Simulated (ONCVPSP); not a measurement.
**An ONCV potential for copper, from input to tests**

Do these settings give a usable potential? It is generated, then checked for transferability, scattering, ghosts and hardness.

Method: ONCVPSP 4.0.1.1 (patched build), PBEsol, scalar-relativistic.

## (1) The atom and the settings

The settings as typed:

| Property | Result |
| --- | --- |
| element | copper (Cu, Z = 29) |
| type | optimised norm-conserving Vanderbilt (ONCV) |
| frozen core | [Ne] |
| valence charge | 19 |
| reference configuration | 3s2 3p6 3d10 4s1 |
| partial waves | 3s+4s: rc 1.35 bohr, ncon 3, nbas 6, qcut 9 1/bohr, 2 projectors; 3p: rc 1.20 bohr, ncon 4, nbas 7, qcut 9.4 1/bohr, local; 3d: rc 1.40 bohr, ncon 4, nbas 9, qcut 6.9 1/bohr, 2 projectors, debl 3.7 Ha |
| local potential | the p channel |
| core correction | not asked for |

The nodes and maxima of the atom's own shells, from an earlier all-electron run, set the scale for the radii.

All-electron outer shells of the reference configuration (PBEsol, scalar-relativistic, ld1.x):

```tsv
shell	level (eV)	outermost node (bohr)	outermost maximum (bohr)
2p	-916.42	–	0.16
3s	-114.40	0.29	0.61
3p	-72.00	0.26	0.62
3d	-5.06	–	0.60
4s	-4.61	0.89	2.27
4p	-0.64	0.98	3.56
```

## (2) Generation

Cu.dat reads:

```
# ATOM AND REFERENCE CONFIGURATION
# atsym  z   nc   nv     iexc    psfile
  Cu 29.00    3    4  -116133      upf
#
#   n    l    f
    1    0    2.00
    2    0    2.00
    2    1    6.00
    3    0    2.00
    3    1    6.00
    3    2   10.00
    4    0    1.00
#
# PSEUDOPOTENTIAL AND OPTIMIZATION
# lmax
    2
#
#   l,   rc,      ep,       ncon, nbas, qcut
    0    1.35    0.00    3    6    9.00
    1    1.20    0.00    4    7    9.40
    2    1.40    0.00    4    9    6.90
#
# LOCAL POTENTIAL
# lloc, lpopt,  rc(5),   dvloc0
    1    5    1.20    0.00
#
# VANDERBILT-KLEINMAN-BYLANDER PROJECTORs
# l, nproj, debl
    0    2    3.30
    1    0    2.40
    2    2    3.70
#
# MODEL CORE CHARGE
# icmod, fcfact, rcfact
    0    0.00    0.00
#
# LOG DERIVATIVE ANALYSIS
# epsh1, epsh2, depsh
   -6.00    5.00    0.04
#
# OUTPUT GRID
# rlmax, drl
    6.00    0.01
#
# TEST CONFIGURATIONS
# ncnf
    4
# nvcnf
#   n    l    f
    4
    3    0    2.00
    3    1    6.00
    3    2   10.00
    4    0    0.00
#
    4
    3    0    2.00
    3    1    6.00
    3    2    9.00
    4    0    0.00
#
    4
    3    0    2.00
    3    1    6.00
    3    2    8.00
    4    0    0.00
#
    5
    3    0    2.00
    3    1    6.00
    3    2   10.00
    4    0    0.00
    4    1    1.00
#
```

Command:

```bash
oncvpsp.x < Cu.dat > Cu.out
```

The output, Cu.out (without the consistency checks and plot data):

```text
ONCVPSP  (Optimized Norm-Conservinng Vanderbilt PSeudopotential)
scalar-relativistic version 4.0.1.1, modified

#   n    l    f        energy (Ha)
    1    0    2.00    -3.2497347E+02
    2    0    2.00    -3.9007500E+01
    2    1    6.00    -3.3677990E+01
    3    0    2.00    -4.2042910E+00
    3    1    6.00    -2.6459231E+00
    3    2   10.00    -1.8594224E-01
    4    0    1.00    -1.6936025E-01

Reference configufation results
  iterations    41
  all-electron total energy (Ha)   -1.65349048D+03

Begin loop to  construct optimized pseudo wave functions
and semi-local pseudopoentials for all angular momenta

Calculating optimized projector #   1

 for l=   0

    Fraction of norm inside rc  0.975457
    Optimizing pswf for qcut=   9.01 a_B^-1,  ecut=  40.61 Ha
    Residual kinetic energy error=  1.25D-06 Ha

    Energy error per electron        Cutoff
         Ha          eV             Ha
         0.01000     0.27211       12.89
         0.00100     0.02721       16.23
         0.00010     0.00272       25.58
         0.00001     0.00027       33.62

Calculating optimized projector #   2

 for l=   0

    Fraction of norm inside rc  0.049274
    Optimizing pswf for qcut=   9.01 a_B^-1,  ecut=  40.61 Ha
    Residual kinetic energy error=  9.09D-07 Ha

    Energy error per electron        Cutoff
         Ha          eV             Ha
         0.01000     0.27211        8.70
         0.00100     0.02721       12.79
         0.00010     0.00272       26.68
         0.00001     0.00027       34.35

Calculating optimized projector #   1

 for l=   1

    Fraction of norm inside rc  0.914321
    Optimizing pswf for qcut=   9.39 a_B^-1,  ecut=  44.08 Ha
    Residual kinetic energy error=  1.86D-04 Ha

    Energy error per electron        Cutoff
         Ha          eV             Ha
         0.01000     0.27211       32.33
         0.00100     0.02721       39.06
         0.00010     0.00272       55.56
         0.00001     0.00027      102.40

   Wellstate for l =  2  n =  5
     eigenvalue =   3.5141
     asymptotic potential =   4.0141
     half-point radius =  2.6720

Calculating optimized projector #   1

 for l=   2

    Fraction of norm inside rc  0.784497
    Optimizing pswf for qcut=   6.90 a_B^-1,  ecut=  23.82 Ha
    Residual kinetic energy error=  6.95D-02 Ha

    Energy error per electron        Cutoff
         Ha          eV             Ha
         0.01000     0.27211       98.71
         0.00100     0.02721      157.91
         0.00010     0.00272      205.56

Calculating optimized projector #   2

 for l=   2

    Fraction of norm inside rc  0.143628
    Optimizing pswf for qcut=   6.90 a_B^-1,  ecut=  23.82 Ha
    Residual kinetic energy error=  1.85D-01 Ha

    Energy error per electron        Cutoff
         Ha          eV             Ha
         0.01000     0.27211       80.78
         0.00100     0.02721      187.56
         0.00010     0.00272      209.06
         0.00001     0.00027      264.37

Construct Vanderbilt / Kleinmman-Bylander projectors

B matrix Hermiticity error, ll=   0
   1   2    4.1917E-04

  Orthonormal projector coefficients  9.7964E+00  2.9447E+00

B matrix Hermiticity error, ll=   2
   1   2   -3.8379E-04

  Orthonormal projector coefficients -1.4075E+01 -6.0959E+00

Pseudoatom total energy -185.602685

Diagnostic tests using Vanderbilt-Kleinman-Bylander pseudopotentials
  1 or more projectors used as specified by nproj input data

   l    rcore       rmatch      e in        delta e   norm test  slope test

   0   1.3525947   1.3936624  -4.2042910   0.0000086   1.0002318   1.0002038
   0   1.3525947   1.3936624  -0.1693602   0.0000052   1.0000444   1.0000210

   1   1.2000741   1.2365110  -2.6459231  -0.0000038   0.9999956   1.0000031

   2   1.4020244   1.4445929  -0.1859422  -0.0000098   1.0001204   1.0001168
   2   1.4020244   1.4445929   3.5140578   0.0000917   1.0001857   1.0001857

 Testing for bound ghosts
   n   l    E NL Schr. Eq   E Basis Diag.   E Cutoff

   1   0       -4.204282       -4.204248     70.51
   2   0       -0.169355       -0.051959     70.51

   3   2       -0.185952       -0.181760    225.55

 Testing for highly-localized positive-energy ghosts
       l    <radius>/rc     E Basis Diag.   E Cutoff

Test configuration 0

   n   l     f        eae           eps        diff
   1   0  2.0000 -324.97347039
   2   0  2.0000  -39.00749990
   2   1  6.0000  -33.67798976
   3   0  2.0000   -4.20429104   -4.20428240    8.64D-06
   3   1  6.0000   -2.64592314   -2.64592697   -3.83D-06
   3   2 10.0000   -0.18594224   -0.18595202   -9.77D-06
   4   0  1.0000   -0.16936025   -0.16935500    5.25D-06

    Total energies and differences
      AE_ref= -1.65349048D+03  AE_tst= -1.65349048D+03  dif=  0.00D+00
      PS_ref= -1.85602685D+02  PS_tst= -1.85602685D+02  dif=  1.05D-12
      PSP excitation error= -1.05D-12

Test configuration 1

   n   l     f        eae           eps        diff
   1   0  2.0000 -325.28907822
   2   0  2.0000  -39.31314948
   2   1  6.0000  -33.98450218
   3   0  2.0000   -4.51954537   -4.52030608   -7.61D-04
   3   1  6.0000   -2.96243084   -2.96231097    1.20D-04
   3   2 10.0000   -0.50135177   -0.50216296   -8.11D-04

    Total energies and differences
      AE_ref= -1.65349048D+03  AE_tst= -1.65319260D+03  dif=  2.98D-01
      PS_ref= -1.85602685D+02  PS_tst= -1.85305221D+02  dif=  2.97D-01
      PSP excitation error=  4.14D-04

Test configuration 2

   n   l     f        eae           eps        diff
   1   0  2.0000 -325.91458699
   2   0  2.0000  -39.95090070
   2   1  6.0000  -34.62084051
   3   0  2.0000   -5.14282741   -5.14151931    1.31D-03
   3   1  6.0000   -3.58067272   -3.57960685    1.07D-03
   3   2  9.0000   -1.08797326   -1.08550823    2.47D-03

    Total energies and differences
      AE_ref= -1.65349048D+03  AE_tst= -1.65240935D+03  dif=  1.08D+00
      PS_ref= -1.85602685D+02  PS_tst= -1.84522023D+02  dif=  1.08D+00
      PSP excitation error=  4.71D-04

Test configuration 3

psatom: WARNING lschvkbb convergence error n,l,iter=   3   2   3
ea(ii),et,emin,emax -1.859520E-01 -2.045472E-01 -2.045472E-01 -2.045472E-01
run_config: WARNING for fully non-local PS atom, stg. 1
 WARNING no output for configuration 4

Test configuration 4

   n   l     f        eae           eps        diff
   1   0  2.0000 -325.05156589
   2   0  2.0000  -39.07983274
   2   1  6.0000  -33.75075676
   3   0  2.0000   -4.28271452   -4.28390675   -1.19D-03
   3   1  6.0000   -2.72499099   -2.72560754   -6.17D-04
   3   2 10.0000   -0.26382359   -0.26492346   -1.10D-03
   4   1  1.0000   -0.06264015   -0.06246401    1.76D-04

    Total energies and differences
      AE_ref= -1.65349048D+03  AE_tst= -1.65333717D+03  dif=  1.53D-01
      PS_ref= -1.85602685D+02  PS_tst= -1.85449190D+02  dif=  1.53D-01
      PSP excitation error= -1.87D-04
```

It took 4.4 s on 1 thread of Neoverse-N1, shared host.

Partial waves on a coarse radial grid (AE all-electron, PS pseudo):

```tsv
r (bohr)	3d AE	3d PS
0.070	0.0456	0.0032
0.140	0.2063	0.0233
0.210	0.4154	0.0699
0.280	0.6115	0.1460
0.350	0.7666	0.2534
0.420	0.8742	0.3938
0.490	0.9383	0.5608
0.560	0.9671	0.7353
0.630	0.9696	0.8918
0.700	0.9536	1.0124
0.770	0.9257	1.0935
0.840	0.8904	1.1373
0.910	0.8509	1.1403
0.980	0.8096	1.0926
1.050	0.7680	0.9942
1.120	0.7271	0.8675
1.190	0.6874	0.7490
1.260	0.6493	0.6649
1.330	0.6131	0.6142
1.400	0.5789	0.5788
1.470	0.5465	0.5465
1.540	0.5161	0.5161
1.610	0.4876	0.4875
1.680	0.4608	0.4607
1.750	0.4356	0.4356
1.820	0.4120	0.4120
```

## (3) Transferability, from the output's test configurations

1 test gave no usable energy difference (3s2 3p6 3d8 4s0).

Energies count from the reference configuration 3s2 3p6 3d10 4s1; the error is all-electron less pseudo.

```csv
valence configuration,charge,ΔE all-electron (eV),error AE − PS (meV)
3s2 3p6 3d10 4s0,+1,8.106,+11
3s2 3p6 3d9 4s0,+2,29.419,+13
3s2 3p6 3d10 4s0 4p1,0,4.172,-5.1
```

## (4) Does it scatter like the atom?

Taken from the files of the generation run. The phase is arctan(r·R′/R) of the radial function R, unwrapped, with energies in Ha. A pole is an energy at which the radial function vanishes at the test radius. The pseudo phase is shifted by a multiple of π to meet the all-electron one at the reference energy. Levels narrower than the energy grid can be missing from the poles. The last column is the largest difference on the grid between −0.5 and +0.5 Ha.

| channel | radius (bohr) | reference (Ha) | poles AE | poles PS | window around the reference with phases within 0.05 rad (Ha) | largest difference near zero (rad) |
| --- | --- | --- | --- | --- | --- | --- |
| s | 1.37 | -0.17 | -3.89 | -3.89 | the whole range | 0.000 |
| p | 1.21 | -2.65 | -1.79 | -1.79 | the whole range | 0.006 |
| d | 1.42 | -0.19 | 0.42 | 0.42 | the whole range | 0.001 |

Phases (rad) along the scan:

```tsv
E (Ha)	p AE	p PS	d AE	d PS
-5.96	1.144	1.147	1.321	1.319
-5.40	1.076	1.079	1.306	1.304
-4.84	0.962	0.966	1.287	1.285
-4.28	0.733	0.740	1.264	1.262
-3.72	0.159	0.167	1.234	1.232
-3.16	-0.804	-0.803	1.194	1.192
-2.60	-1.302	-1.302	1.136	1.134
-2.04	-1.512	-1.512	1.043	1.040
-1.48	-1.630	-1.629	0.859	0.855
-0.92	-1.714	-1.712	0.338	0.334
-0.36	-1.786	-1.783	-0.880	-0.880
0.20	-1.858	-1.853	-1.461	-1.461
0.76	-1.939	-1.933	-1.694	-1.695
1.32	-2.040	-2.032	-1.863	-1.865
1.88	-2.180	-2.169	-2.058	-2.060
2.44	-2.391	-2.377	-2.377	-2.378
3.00	-2.721	-2.708	-2.975	-2.976
3.56	-3.183	-3.179	-3.692	-3.692
4.12	-3.641	-3.651	-4.110	-4.111
4.68	-3.965	-3.981	-4.321	-4.321
```

## (5) Convergence and ghost test

Read off the output, the cutoffs (Ha) at which the residual kinetic energy of the hardest occupied pseudo-wave falls to 1 and 0.1 mHa per electron: 158 Ha and 206 Ha.

The program's own ghost test: no bound ghost flagged; no localised positive-energy state flagged.

Cutoff (Ha) at which the first wave of each channel reaches a given error (Ha per electron):

```tsv
error	s	p	d
1.0e-02	12.9	32.3	98.7
3.2e-03	14.6	35.9	146.3
1.0e-03	16.2	39.1	157.9
3.2e-04	17.9	42.5	169.1
1.0e-04	25.6	55.6	205.6
3.2e-05	30.4	91.2	257.0
```

## (6) Summary of results

```
                                                quantity                                           value
  cutoffs for 1 and 0.1 mHa per electron, occupied waves                               158 Ha and 206 Ha
                                            bound ghosts                                      none found
                                          GHOST(+) flags                              none at low energy
                            largest test error (AE − PS)  +13 meV, for 3s2 3p6 3d9 4s0 (1 test unsolved)
largest phase difference near zero energy, channels read                                       0.006 rad
```

In words: The worst unpolarised test, 3s2 3p6 3d9 4s0, is off by 13 meV on 29.4 eV; by total energies transferability rates as good where solved. Of the tests 1 gave no usable energy difference, which is a warning in itself. It counts as very hard, with 158 Ha needed at the looser tolerance. At the looser tolerance the 3d wave is the slowest; 3p needs 39 Ha. It is free of bound ghosts as far as tested. Near zero energy the phases of the channels with partial waves agree within 0.006 rad. All of this concerns the isolated atom, not yet a solid.
